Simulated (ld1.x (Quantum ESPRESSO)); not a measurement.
# Pseudopotential generation for actinium: PAW, PBE

Do these settings give a usable potential? It is generated, then checked for transferability, scattering, ghosts and hardness.

Program: ld1.x (Quantum ESPRESSO) 7.5. Reference atom: PBE, scalar-relativistic, spherical and spin-unpolarised. All values are calculated.

## Step 1: The design

Typed settings, in words:

| Quantity | Value |
| --- | --- |
| element | actinium (Ac, Z = 89) |
| type | PAW |
| frozen core | [Xe] 4f14 5d10 |
| valence charge | 11 |
| reference configuration | 5f0 6s2 6p6 6d1 7s1 7p0 (charge +1) |
| partial waves | 6s (bound): rcut 2.00, rcutus 2.35 bohr; 7s (bound): rcut 2.00, rcutus 2.35 bohr; 6p (bound): rcut 3.05, rcutus 3.80 bohr; 7p (bound, empty): rcut 3.05, rcutus 3.80 bohr; 6d (bound): rcut 1.95, rcutus 2.60 bohr; 6d channel at 0.8 Ry: rcut 1.95, rcutus 2.60 bohr; 5f (bound, empty): rcut 2.35, rcutus 2.60 bohr; 5f channel at 1.7 Ry: rcut 2.35, rcutus 2.60 bohr |
| local potential | all-electron potential smoothed inside 2.80 bohr (lloc = -1) |
| core correction | Bessel-smoothed model core, default radius (core density twice the valence density) |
| augmentation charge | BESSEL, radius 1.65 bohr |

## Step 2: Generating the potential

The input, Ac.in:

```
 &input
   title='Ac', zed=89., rel=1, dft='PBE', iswitch=3,
   config='[Rn] 5f0 6d1 7s1 7p0',
   nld=4, rlderiv=4.10, eminld=-5.0, emaxld=5.0, deld=0.02
 /
 &inputp
   pseudotype=3, lpaw=.true., tm=.true., lloc=-1, rcloc=2.80,
   nlcc=.true., new_core_ps=.true.,
   which_augfun='BESSEL', rmatch_augfun=1.65,
   file_pseudopw='Ac.UPF', file_wfcaegen='ae.wfc', file_wfcncgen='nc.wfc', file_beta='beta', file_chi='chi', file_wfcusgen='us.wfc'
 /
8
6S  1  0   2.00   0.00  2.00  2.35  0.0
7S  2  0   1.00   0.00  2.00  2.35  0.0
6P  2  1   6.00   0.00  3.05  3.80  0.0
7P  3  1   0.00   0.00  3.05  3.80  0.0
6D  3  2   1.00   0.00  1.95  2.60  0.0
6D  3  2   0.00   0.80  1.95  2.60  0.0
5F  4  3   0.00   0.00  2.35  2.60  0.0
5F  4  3   0.00   1.70  2.35  2.60  0.0
 &test
   configts(1)='5f0 6s2 6p6 6d1 7s1 7p0'
 /
```

Run with:

```
$ ld1.x < Ac.in > Ac.out
```

Output in Ac.out (without the banner and most projector matrices):

```text
     Program LD1 v.7.5
     --------------------------- All-electron run ----------------------------

     Ac
     scalar relativistic calculation

     atomic number is 89.00
     dft =PBE   lsd =0 sic =0 latt =0  beta=0.20 tr2=1.0E-14
     Exchange-correlation= PBE
                           (   1   4   3   4   0   0   0)
     mesh =1289 r(mesh) = 100.62127 a.u. xmin = -7.00 dx = 0.01250
     1 Ry =  13.60569312 eV, c = 137.03599908

     n l     nl                  e(Ry)          e(Ha)          e(eV)
     1 0     1S 1( 2.00)     -7873.9469     -3936.9734   -107130.5050
     2 0     2S 1( 2.00)     -1453.9216      -726.9608    -19781.6110
     2 1     2P 1( 6.00)     -1220.3546      -610.1773    -16603.7697
     3 0     3S 1( 2.00)      -362.8824      -181.4412     -4937.2672
     3 1     3P 1( 6.00)      -297.5054      -148.7527     -4047.7677
     4 0     4S 1( 2.00)       -90.4910       -45.2455     -1231.1922
     4 1     4P 1( 6.00)       -69.1188       -34.5594      -940.4088
     3 2     3D 1(10.00)      -238.0506      -119.0253     -3238.8430
     5 0     5S 1( 2.00)       -19.7421        -9.8711      -268.6052
     5 1     5P 1( 6.00)       -13.2996        -6.6498      -180.9506
     4 2     4D 1(10.00)       -46.6771       -23.3385      -635.0741
     6 0     6S 1( 2.00)        -3.4081        -1.7041       -46.3699
     5 2     5D 1(10.00)        -6.3162        -3.1581       -85.9369
     4 3     4F 1(14.00)       -22.5339       -11.2670      -306.5896
     6 1     6P 1( 6.00)        -1.9017        -0.9508       -25.8735
     5 3     5F 1( 0.00)        -0.4113        -0.2056        -5.5956
     6 2     6D 1( 1.00)        -0.5474        -0.2737        -7.4472
     7 0     7S 1( 1.00)        -0.6374        -0.3187        -8.6719
     7 1     7P 1( 0.00)        -0.3779        -0.1889        -5.1411

     final scf error:  2.8E-15 reached in  31 iterations

     Etot =  -51407.302174 Ry,  -25703.651087 Ha, -699431.977666 eV

     Ekin =   59734.904844 Ry,   29867.452422 Ha,  812734.784038 eV
     Encl = -129486.194831 Ry,  -64743.097415 Ha,-1761749.430532 eV
     Eh   =   19233.290996 Ry,    9616.645498 Ha,  261682.255032 eV
     Exc  =    -889.303183 Ry,    -444.651592 Ha,  -12099.586204 eV

     normalization and overlap integrals

     s(1S/1S) =  1.000000  <r> =   0.0143  <r2> =    0.0003  r(max) =   0.0086
     s(2S/2S) =  1.000000  <r> =   0.0602  <r2> =    0.0043  r(max) =   0.0510
     s(2P/2P) =  1.000000  <r> =   0.0556  <r2> =    0.0038  r(max) =   0.0428
     s(3S/3S) =  1.000000  <r> =   0.1552  <r2> =    0.0276  r(max) =   0.1439
     s(3P/3P) =  1.000000  <r> =   0.1588  <r2> =    0.0293  r(max) =   0.1457
     s(4S/4S) =  1.000000  <r> =   0.3376  <r2> =    0.1286  r(max) =   0.3203
     s(4P/4P) =  1.000000  <r> =   0.3625  <r2> =    0.1492  r(max) =   0.3409
     s(3D/3D) =  1.000000  <r> =   0.1442  <r2> =    0.0243  r(max) =   0.1193
     s(5S/5S) =  1.000000  <r> =   0.7139  <r2> =    0.5696  r(max) =   0.6780
     s(5P/5P) =  1.000000  <r> =   0.8046  <r2> =    0.7266  r(max) =   0.7493
     s(4D/4D) =  1.000000  <r> =   0.3773  <r2> =    0.1639  r(max) =   0.3452
     s(6S/6S) =  1.000000  <r> =   1.5989  <r2> =    2.8549  r(max) =   1.4533
     s(5D/5D) =  1.000000  <r> =   0.9606  <r2> =    1.0492  r(max) =   0.8597
     s(4F/4F) =  1.000000  <r> =   0.3787  <r2> =    0.1688  r(max) =   0.3009
     s(6P/6P) =  1.000000  <r> =   1.9681  <r2> =    4.3548  r(max) =   1.7531
     s(5F/5F) =  1.000000  <r> =   1.9274  <r2> =    4.8450  r(max) =   1.2509
     s(6D/6D) =  1.000000  <r> =   3.1907  <r2> =   11.7943  r(max) =   2.5507
     s(7S/7S) =  1.000000  <r> =   4.0105  <r2> =   17.9794  r(max) =   3.5746
     s(7P/7P) =  1.000000  <r> =   5.2970  <r2> =   31.3655  r(max) =   4.7061

     ------------------------ End of All-electron run ------------------------

     --------------------- Generating PAW atomic setup --------------------

      Generating local potential from pseudized AE potential:
      Matching radius rcloc =   2.8000

      Local pseudo, rcloc= 2.819 Estimated cut-off energy=     3.03 Ry

      Computing core charge for nlcc:

       r > 1.30 : true rho core
      Core charge pseudized with two Bessel functions
      Integrated core pseudo-charge :  24.31
      Wfc-us  6S rcutus= 2.366  Estimated cut-off energy=     9.76 Ry
      Wfc-us  7S rcutus= 2.366  Estimated cut-off energy=    19.22 Ry
      Wfc-us  6P rcutus= 3.805  Estimated cut-off energy=     6.19 Ry
      Wfc-us  7P rcutus= 3.805  Estimated cut-off energy=    11.62 Ry
      Wfc-us  6D rcutus= 2.615  Estimated cut-off energy=    16.24 Ry
      Wfc-us  6D rcutus= 2.615  Estimated cut-off energy=    19.74 Ry
      Wfc-us  5F rcutus= 2.615  Estimated cut-off energy=    23.14 Ry
      Wfc-us  5F rcutus= 2.615  Estimated cut-off energy=    21.17 Ry

     Required augmentation: BESSEL   radius:    1.650000
     Suggested rho cutoff for augmentation:  55.60 Ry

     Estimated PAW energy = -936.996629 Ryd

     The PAW screened D coefficients
     5.00578     2.14765     0.00000     0.00000     0.00000     0.00000
     0.00000     0.00000
     2.14765     0.90154     0.00000     0.00000     0.00000     0.00000
     0.00000     0.00000
     0.00000     0.00000    -0.88558     1.06528     0.00000     0.00000
     0.00000     0.00000
     0.00000     0.00000     1.06528     1.48286     0.00000     0.00000
     0.00000     0.00000
     0.00000     0.00000     0.00000     0.00000     0.19729     0.19231
     0.00000     0.00000
     0.00000     0.00000     0.00000     0.00000     0.19231     0.19707
     0.00000     0.00000
     0.00000     0.00000     0.00000     0.00000     0.00000     0.00000
    -0.83196     0.02553
     0.00000     0.00000     0.00000     0.00000     0.00000     0.00000
     0.02553     0.35819

     The PAW descreened D coefficients (US)
    -0.51045    -0.36216     0.00000     0.00000     0.00000     0.00000
     0.00000     0.00000
    -0.36216    -0.26595     0.00000     0.00000     0.00000     0.00000
     0.00000     0.00000
     0.00000     0.00000     3.54628    -1.54960     0.00000     0.00000
     0.00000     0.00000
     0.00000     0.00000    -1.54960    -4.12347     0.00000     0.00000
     0.00000     0.00000
     0.00000     0.00000     0.00000     0.00000     0.02460     0.01431
     0.00000     0.00000
     0.00000     0.00000     0.00000     0.00000     0.01431     0.01093
     0.00000     0.00000
     0.00000     0.00000     0.00000     0.00000     0.00000     0.00000
     3.04231     2.44178
     0.00000     0.00000     0.00000     0.00000     0.00000     0.00000
     2.44178     1.58970

     ------------------- End of pseudopotential generation -------------------

     [... the all-electron block is printed once more ...]


     Computing logarithmic derivative in   4.07607
     Computing logarithmic derivative in   4.07607
     Computing the partial wave expansion
     R is outside the sphere for l=    0 j= 0.00
     R is outside the sphere for l=    0 j= 0.00
     R is outside the sphere for l=    1 j= 0.00
     R is outside the sphere for l=    1 j= 0.00
     R is outside the sphere for l=    2 j= 0.00
     R is outside the sphere for l=    2 j= 0.00
     R is outside the sphere for l=    3 j= 0.00
     R is outside the sphere for l=    3 j= 0.00

     ---------------------- Testing the pseudopotential ----------------------

     Ac
     scalar relativistic calculation

     atomic number is 89.00   valence charge is 11.00
     dft = SLA  PW   PBX  PBC   lsd =0 sic =0 latt =0  beta=0.20 tr2=1.0E-14
     mesh =1289 r(mesh) = 100.62127 xmin = -7.00 dx = 0.01250

     n l     nl             e AE (Ry)        e PS (Ry)    De AE-PS (Ry)
     4 3     5F   1( 0.00)       -0.41127       -0.41102       -0.00025
     1 0     6S   1( 2.00)       -3.40813       -3.40790       -0.00023
     2 1     6P   1( 6.00)       -1.90167       -1.90145       -0.00022
     3 2     6D   1( 1.00)       -0.54736       -0.54731       -0.00005
     2 0     7S   1( 1.00)       -0.63738       -0.63735       -0.00002
     3 1     7P   1( 0.00)       -0.37786       -0.37792        0.00006

     eps = 8.3E-15  iter = 10

     Etot =  -51407.302174 Ry,  -25703.651087 Ha, -699431.977666 eV
     Etotps =  -936.996625 Ry,    -468.498313 Ha,  -12748.488543 eV

     Ekin =     121.354719 Ry,      60.677360 Ha,    1651.115072 eV
     Encl =    -210.605597 Ry,    -105.302798 Ha,   -2865.435117 eV
     Ehrt =      41.558602 Ry,      20.779301 Ha,     565.433589 eV
     Ecxc =    -889.304351 Ry,    -444.652175 Ha,  -12099.602087 eV
     (Ecc =     -60.134249 Ry,     -30.067124 Ha,    -818.168138 eV)

     ---------------------- End of pseudopotential test ----------------------
```

It took 1.4 s on 1 thread of Neoverse-V2, shared host. This counts the later configuration tests of the new file too.

All-electron and pseudo partial waves u(r) = r·R(r), from the program's wave files:

```csv
r (bohr),7p AE,7p PS
0.190,0.0215,0.0356
0.380,0.0333,0.1363
0.570,-0.1373,0.2854
0.760,-0.1145,0.4580
0.950,0.0156,0.6258
1.140,0.1433,0.7616
1.330,0.2230,0.8441
1.520,0.2489,0.8608
1.710,0.2306,0.8100
1.900,0.1809,0.6995
2.090,0.1123,0.5455
2.280,0.0341,0.3679
2.470,-0.0464,0.1875
2.660,-0.1246,0.0215
2.850,-0.1975,-0.1189
3.040,-0.2633,-0.2289
3.230,-0.3211,-0.3102
3.420,-0.3705,-0.3686
3.610,-0.4116,-0.4116
3.800,-0.4447,-0.4447
3.990,-0.4702,-0.4702
4.180,-0.4886,-0.4886
4.370,-0.5007,-0.5007
4.560,-0.5070,-0.5070
4.750,-0.5083,-0.5083
4.940,-0.5052,-0.5052
```

## Step 3: Configuration tests

The input, Ac.test.in:

```
 &input
   title='Ac', zed=89., rel=1, dft='PBE', iswitch=2,
   config='[Rn] 5f0 6d1 7s1 7p0'
 /
 &test
   file_pseudo='Ac.UPF', nconf=8,
   configts(1)='5f0 6s2 6p6 6d1 7s1 7p0',
   configts(2)='5f0 6s2 6p6 6d1 7s2 7p0',
   configts(3)='5f0 6s2 6p6 6d1 7s0 7p0',
   configts(4)='5f0 6s2 6p6 6d0 7s0 7p0',
   configts(5)='5f0 6s2 6p6 6d1.5 7s1.5 7p0',
   configts(6)='5f0 6s2 6p6 6d1 7s1.5 7p0',
   configts(7)='5f0 6s2 6p6 6d2 7s1 7p0',
   configts(8)='5f0 6s2 6p6 6d2 7s0 7p0'
 /
```

Run with:

```
$ ld1.x < Ac.test.in > Ac.test.out
```

Ac.test.out, the pseudopotential blocks:

```text
     ---------------------- Testing the pseudopotential ----------------------

     Ac
     scalar relativistic calculation

     atomic number is 89.00   valence charge is 11.00
     dft =SLA  PW   PBX  PBC   lsd =0 sic =0 latt =0  beta=0.20 tr2=1.0E-14
     mesh =1289 r(mesh) = 100.62127 xmin = -7.00 dx = 0.01250

     n l     nl             e AE (Ry)        e PS (Ry)    De AE-PS (Ry)
     4 3     5F   1( 0.00)       -0.41127       -0.41102       -0.00025
     1 0     6S   1( 2.00)       -3.40813       -3.40790       -0.00023
     2 1     6P   1( 6.00)       -1.90167       -1.90145       -0.00022
     3 2     6D   1( 1.00)       -0.54736       -0.54731       -0.00005
     2 0     7S   1( 1.00)       -0.63738       -0.63735       -0.00002
     3 1     7P   1( 0.00)       -0.37786       -0.37792        0.00006

     eps = 9.8E-15  iter = 10

     Etot =  -51407.302175 Ry,  -25703.651087 Ha, -699431.977668 eV
     Etotps =  -936.996625 Ry,    -468.498313 Ha,  -12748.488543 eV

     Ekin =     121.354719 Ry,      60.677360 Ha,    1651.115072 eV
     Encl =    -210.605597 Ry,    -105.302798 Ha,   -2865.435118 eV
     Ehrt =      41.558602 Ry,      20.779301 Ha,     565.433589 eV
     Ecxc =    -889.304351 Ry,    -444.652175 Ha,  -12099.602087 eV
     (Ecc =     -60.134249 Ry,     -30.067124 Ha,    -818.168138 eV)

     ---------------------- End of pseudopotential test ----------------------
```

7 tests gave no usable energy difference (5f0 6s2 6p6 6d1 7s2 7p0; 5f0 6s2 6p6 6d1 7s0 7p0; 5f0 6s2 6p6 6d0 7s0 7p0; 5f0 6s2 6p6 6d1.5 7s1.5 7p0; others); the test run stopped with "negative rho".

## Step 4: Does it scatter like the atom?

Taken from the files of the generation run. The phase is arctan(r·u′/u) with u = r·R, unwrapped, with energies in Ry. A pole is an energy at which the radial function vanishes at the test radius. The pseudo phase is shifted by a multiple of π to meet the all-electron one at the reference energy. Levels narrower than the energy grid can be missing from the poles. Left out: s, p, where the overlap operator is not positive , so their phases aren't trusted. The last column is the largest difference on the grid between −1 and +1 Ry.

| channel | radius (bohr) | reference (Ry) | poles AE | poles PS | window around the reference with phases within 0.05 rad (Ry) | largest difference near zero (rad) |
| --- | --- | --- | --- | --- | --- | --- |
| d | 4.08 | -0.55 | -0.22, 2.79 | -0.22, 2.77 | below 4.3 | 0.000 |
| f | 4.08 | -0.41 | -0.35, 1.72 | -0.35, 1.72 | below 2.9 | 0.030 |

Phases (rad) along the scan:

```csv
E (Ry),f AE,f PS,d AE,d PS
-5.00,1.460,1.460,1.455,1.455
-4.48,1.453,1.453,1.447,1.447
-3.96,1.446,1.446,1.438,1.438
-3.44,1.436,1.436,1.426,1.426
-2.92,1.424,1.424,1.411,1.411
-2.40,1.408,1.408,1.389,1.389
-1.88,1.386,1.386,1.353,1.353
-1.36,1.349,1.349,1.280,1.280
-0.84,1.267,1.268,0.923,0.923
-0.32,-1.650,-1.648,-1.494,-1.494
0.20,-2.114,-2.106,-1.752,-1.752
0.72,-3.960,-3.939,-2.072,-2.072
1.24,-4.576,-4.575,-3.911,-3.911
1.76,-4.720,-4.720,-4.516,-4.517
2.28,-4.821,-4.819,-4.647,-4.648
2.80,-5.004,-4.978,-4.714,-4.715
3.32,-6.561,-5.918,-4.768,-4.771
3.84,-7.627,-7.516,-4.833,-4.844
4.36,-7.765,-7.713,-4.969,-5.025
4.88,-7.825,-7.784,-5.867,-6.825
```

## Step 5: Cutoff and ghost test in a Bessel basis

A separate test, outside the generator: the pseudo-atom's Hamiltonian at the reference potential is diagonalised in spherical Bessel functions j_l(qr) that vanish at 20 bohr, with q² up to the cutoff.

No cutoffs are read. The overlap operator is not positive in s, p (lowest eigenvalue -1416.066), so the test is not defined there. The ghost test is not conclusive.

## Step 6: What came out

| quantity | value |
| --- | --- |
| cutoffs | not determined |
| bound ghosts | not determined |
| configuration tests | no usable energy difference |
| largest phase difference near zero energy, channels read | 0.030 rad |
| lowest eigenvalue of the overlap (Bessel basis) | -1416.066 (s) |

**Reading.** The overlap operator is not positive definite in s, p, so a plane-wave run would break down once the basis is large enough. The test run broke off, so later configurations gave nothing; no test gave an energy difference. No cutoffs are read. Ghosts could not be judged. Near zero energy the largest phase difference among the channels read is 0.03 rad, in the f channel. All of this concerns the isolated atom, not yet a solid.
